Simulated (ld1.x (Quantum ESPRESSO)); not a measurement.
# An RRKJ potential for Ru, from input to tests

Do these settings give a usable potential? It is generated, then checked for transferability, scattering, ghosts and hardness.

Method: ld1.x (Quantum ESPRESSO) 7.5, PBE, scalar-relativistic.

## 1. Starting point

The settings as typed:

```
element                        : ruthenium (Ru, Z = 44)
type                           : norm-conserving RRKJ (Kleinman–Bylander form)
frozen core                    : [Ar] 3d10
valence charge                 : 16
reference configuration        : 4s2 4p6 4d7 5s1 5p0
partial waves                  : 4s (bound): rc 1.75 bohr; 4p (bound): rc 1.75 bohr; 4d (bound): rc 1.90 bohr; 4f channel at 0.05 Ry: rc 1.75 bohr
occupied shells without a wave : 5s
local potential                : all-electron potential smoothed inside 1.35 bohr (lloc = -1)
core correction                : a·sin(br)/r model core inside 0.85 bohr
```

The outer shells as boxes (Hund's rule for the drawing; the calculation is spin-unpolarised):

```
[Ar] core
3d [↑↓][↑↓][↑↓][↑↓][↑↓]
4s [↑↓]
4p [↑↓][↑↓][↑↓]
4d [↑↓][↑↓][↑ ][↑ ][↑ ]
5s [↑ ]
5p [  ][  ][  ]
```

An earlier all-electron run gives the scale for the radii.

All-electron outer shells of the reference configuration (PBE, scalar-relativistic, ld1.x):

```csv
shell,level (eV),outermost node (bohr),outermost maximum (bohr)
3p,-447.22,0.16,0.36
3d,-273.12,–,0.30
4s,-76.37,0.48,0.92
4p,-46.42,0.49,0.98
4d,-5.20,0.48,1.21
5s,-4.24,1.24,2.73
5p,-0.91,1.41,3.97
```

## 2. Generation

File Ru.in:

```
 &input
   title='Ru', zed=44., rel=1, dft='PBE', iswitch=3,
   config='[Kr] 4d7 4f-2 5s1 5p0',
   nld=4, rlderiv=2.05, eminld=-8.0, emaxld=5.0, deld=0.04
 /
 &inputp
   pseudotype=2, tm=.false., lloc=-1, rcloc=1.35,
   nlcc=.true., rcore=0.85,
   file_pseudopw='Ru.UPF', file_wfcaegen='ae.wfc', file_wfcncgen='nc.wfc', file_beta='beta', file_chi='chi'
 /
4
4S  1  0   2.00   0.00  1.75  1.75  0.0
4P  2  1   6.00   0.00  1.75  1.75  0.0
4D  3  2   7.00   0.00  1.90  1.90  0.0
4F  4  3  -2.00   0.05  1.75  1.75  0.0
 &test
   configts(1)='4s2 4p6 4d7 5s1 5p0'
 /
```

Started as:

```console
$ ld1.x < Ru.in > Ru.out
```

The output, Ru.out (without the banner and most projector matrices):

```text
     Program LD1 v.7.5
     --------------------------- All-electron run ----------------------------

     Ru
     scalar relativistic calculation

     atomic number is 44.00
     dft =PBE   lsd =0 sic =0 latt =0  beta=0.20 tr2=1.0E-14
     Exchange-correlation= PBE
                           (   1   4   3   4   0   0   0)
     mesh =1233 r(mesh) = 101.06970 a.u. xmin = -7.00 dx = 0.01250
     1 Ry =  13.60569312 eV, c = 137.03599908

     n l     nl                  e(Ry)          e(Ha)          e(eV)
     1 0     1S 1( 2.00)     -1612.3846      -806.1923    -21937.6096
     2 0     2S 1( 2.00)      -231.8268      -115.9134     -3154.1644
     2 1     2P 1( 6.00)      -207.6229      -103.8115     -2824.8535
     3 0     3S 1( 2.00)       -40.8245       -20.4122      -555.4456
     3 1     3P 1( 6.00)       -32.8704       -16.4352      -447.2241
     4 0     4S 1( 2.00)        -5.6131        -2.8066       -76.3706
     4 1     4P 1( 6.00)        -3.4115        -1.7057       -46.4157
     3 2     3D 1(10.00)       -20.0737       -10.0369      -273.1169
     4 2     4D 1( 7.00)        -0.3823        -0.1912        -5.2021
     5 0     5S 1( 1.00)        -0.3116        -0.1558        -4.2393
     5 1     5P 1( 0.00)        -0.0671        -0.0335        -0.9124

     final scf error:  6.1E-15 reached in  31 iterations

     Etot =   -9061.510603 Ry,   -4530.755302 Ha, -123288.132501 eV

     Ekin =    9370.519994 Ry,    4685.259997 Ha,  127492.419439 eV
     Encl =  -21859.366718 Ry,  -10929.683359 Ha, -297411.835423 eV
     Eh   =    3694.086781 Ry,    1847.043390 Ha,   50260.611109 eV
     Exc  =    -266.750660 Ry,    -133.375330 Ha,   -3629.327625 eV

     normalization and overlap integrals

     s(1S/1S) =  1.000000  <r> =   0.0334  <r2> =    0.0015  r(max) =   0.0216
     s(2S/2S) =  1.000000  <r> =   0.1457  <r2> =    0.0250  r(max) =   0.1229
     s(2P/2P) =  1.000000  <r> =   0.1270  <r2> =    0.0197  r(max) =   0.0981
     s(3S/3S) =  1.000000  <r> =   0.4027  <r2> =    0.1856  r(max) =   0.3600
     s(3P/3P) =  1.000000  <r> =   0.4030  <r2> =    0.1888  r(max) =   0.3555
     s(4S/4S) =  1.000000  <r> =   1.0189  <r2> =    1.1771  r(max) =   0.9193
     s(4P/4P) =  1.000000  <r> =   1.1285  <r2> =    1.4617  r(max) =   0.9785
     s(3D/3D) =  1.000000  <r> =   0.3841  <r2> =    0.1767  r(max) =   0.3022
     s(4D/4D) =  1.000000  <r> =   1.7020  <r2> =    3.6414  r(max) =   1.2102
     s(5S/5S) =  1.000000  <r> =   3.3894  <r2> =   13.3290  r(max) =   2.7273
     s(5P/5P) =  1.000000  <r> =   5.3169  <r2> =   33.9885  r(max) =   3.9682

     ------------------------ End of All-electron run ------------------------

     --------------------- Generating NC pseudopotential ---------------------

      Generating local potential from pseudized AE potential:
      Matching radius rcloc =   1.3500

      Local pseudo, rcloc= 1.338 Estimated cut-off energy=    14.10 Ry

      Computing core charge for nlcc:

       r > 0.85 : true rho core
       r < 0.85 : rho core = a sin(br)/r    a=   7.09  b=   3.27

      Integrated core pseudo-charge :   3.17

      Wfc   4S  rcut= 1.761  Estimated cut-off energy=       43.88 Ry
      This function has    0 nodes for 0 < r <    1.761

      Wfc   4P  rcut= 1.761  Estimated cut-off energy=       59.30 Ry
      This function has    0 nodes for 0 < r <    1.761

      Wfc   4D  rcut= 1.898  Estimated cut-off energy=       64.95 Ry
      This function has    0 nodes for 0 < r <    1.898

      Wfc   4F  rcut= 1.761  Estimated cut-off energy=       90.66 Ry
      This function has    0 nodes for 0 < r <    1.761

     ------------------- End of pseudopotential generation -------------------

     [... the all-electron block is printed once more ...]


     Computing logarithmic derivative in   2.05871

       Warning: n=1, l=0 expected 0 nodes, found 1
       Setting wfc to zero for this iteration
       (This warning will only be printed once per wavefunction)

     Computing logarithmic derivative in   2.05871
     Computing the partial wave expansion
     R is outside the sphere for l=    0 j= 0.00
     R is outside the sphere for l=    1 j= 0.00
     R is outside the sphere for l=    2 j= 0.00
     R is outside the sphere for l=    3 j= 0.00

     ---------------------- Testing the pseudopotential ----------------------

     Ru
     scalar relativistic calculation

     atomic number is 44.00   valence charge is 16.00
     dft =PBE   lsd =0 sic =0 latt =0  beta=0.20 tr2=1.0E-14
     mesh =1233 r(mesh) = 101.06970 xmin = -7.00 dx = 0.01250

     n l     nl             e AE (Ry)        e PS (Ry)    De AE-PS (Ry)
     1 0     4S   1( 2.00)       -5.61314       -5.61808        0.00494
     2 1     4P   1( 6.00)       -3.41149       -3.41583        0.00433
     3 2     4D   1( 7.00)       -0.38235       -0.38553        0.00318
     2 0     5S   1( 1.00)       -0.31159       -0.42450        0.11292  !
     3 1     5P   1( 0.00)       -0.06706       -0.06982        0.00276

     eps = 9.2E-15  iter = 19

     Etot =   -9061.510603 Ry,   -4530.755302 Ha, -123288.132501 eV
     Etotps =  -196.855200 Ry,     -98.427600 Ha,   -2678.351444 eV

     Ekin =      64.788826 Ry,      32.394413 Ha,     881.496883 eV
     Encl =    -422.964203 Ry,    -211.482101 Ha,   -5754.721142 eV
     Ehrt =     163.530850 Ry,      81.765425 Ha,    2224.950563 eV
     Ecxc =     -25.784500 Ry,     -12.892250 Ha,    -350.815996 eV
     (Ecc =      -3.676558 Ry,      -1.838279 Ha,     -50.022115 eV)
     Epseu=      23.573826 Ry,      11.786913 Ha,     320.738249 eV

     ---------------------- End of pseudopotential test ----------------------
```

It took 1.4 s on 1 thread, shared host. This counts the later configuration tests of the new file too.

Partial waves on a coarse radial grid (AE all-electron, PS pseudo):

```csv
r (bohr),4p AE,4p PS
0.095,0.3286,0.0254
0.190,-0.2559,0.0989
0.285,-0.5675,0.2124
0.380,-0.4223,0.3539
0.475,-0.0558,0.5086
0.570,0.3376,0.6615
0.665,0.6619,0.7984
0.760,0.8877,0.9083
0.855,1.0181,0.9836
0.950,1.0696,1.0214
1.045,1.0628,1.0225
1.140,1.0164,0.9913
1.235,0.9459,0.9345
1.330,0.8629,0.8602
1.425,0.7753,0.7763
1.520,0.6886,0.6899
1.615,0.6061,0.6066
1.710,0.5297,0.5297
1.805,0.4602,0.4602
1.900,0.3980,0.3980
1.995,0.3430,0.3430
2.090,0.2946,0.2946
2.185,0.2524,0.2524
2.280,0.2158,0.2158
2.375,0.1841,0.1841
2.470,0.1569,0.1569
```

[end of part 1 of 2]
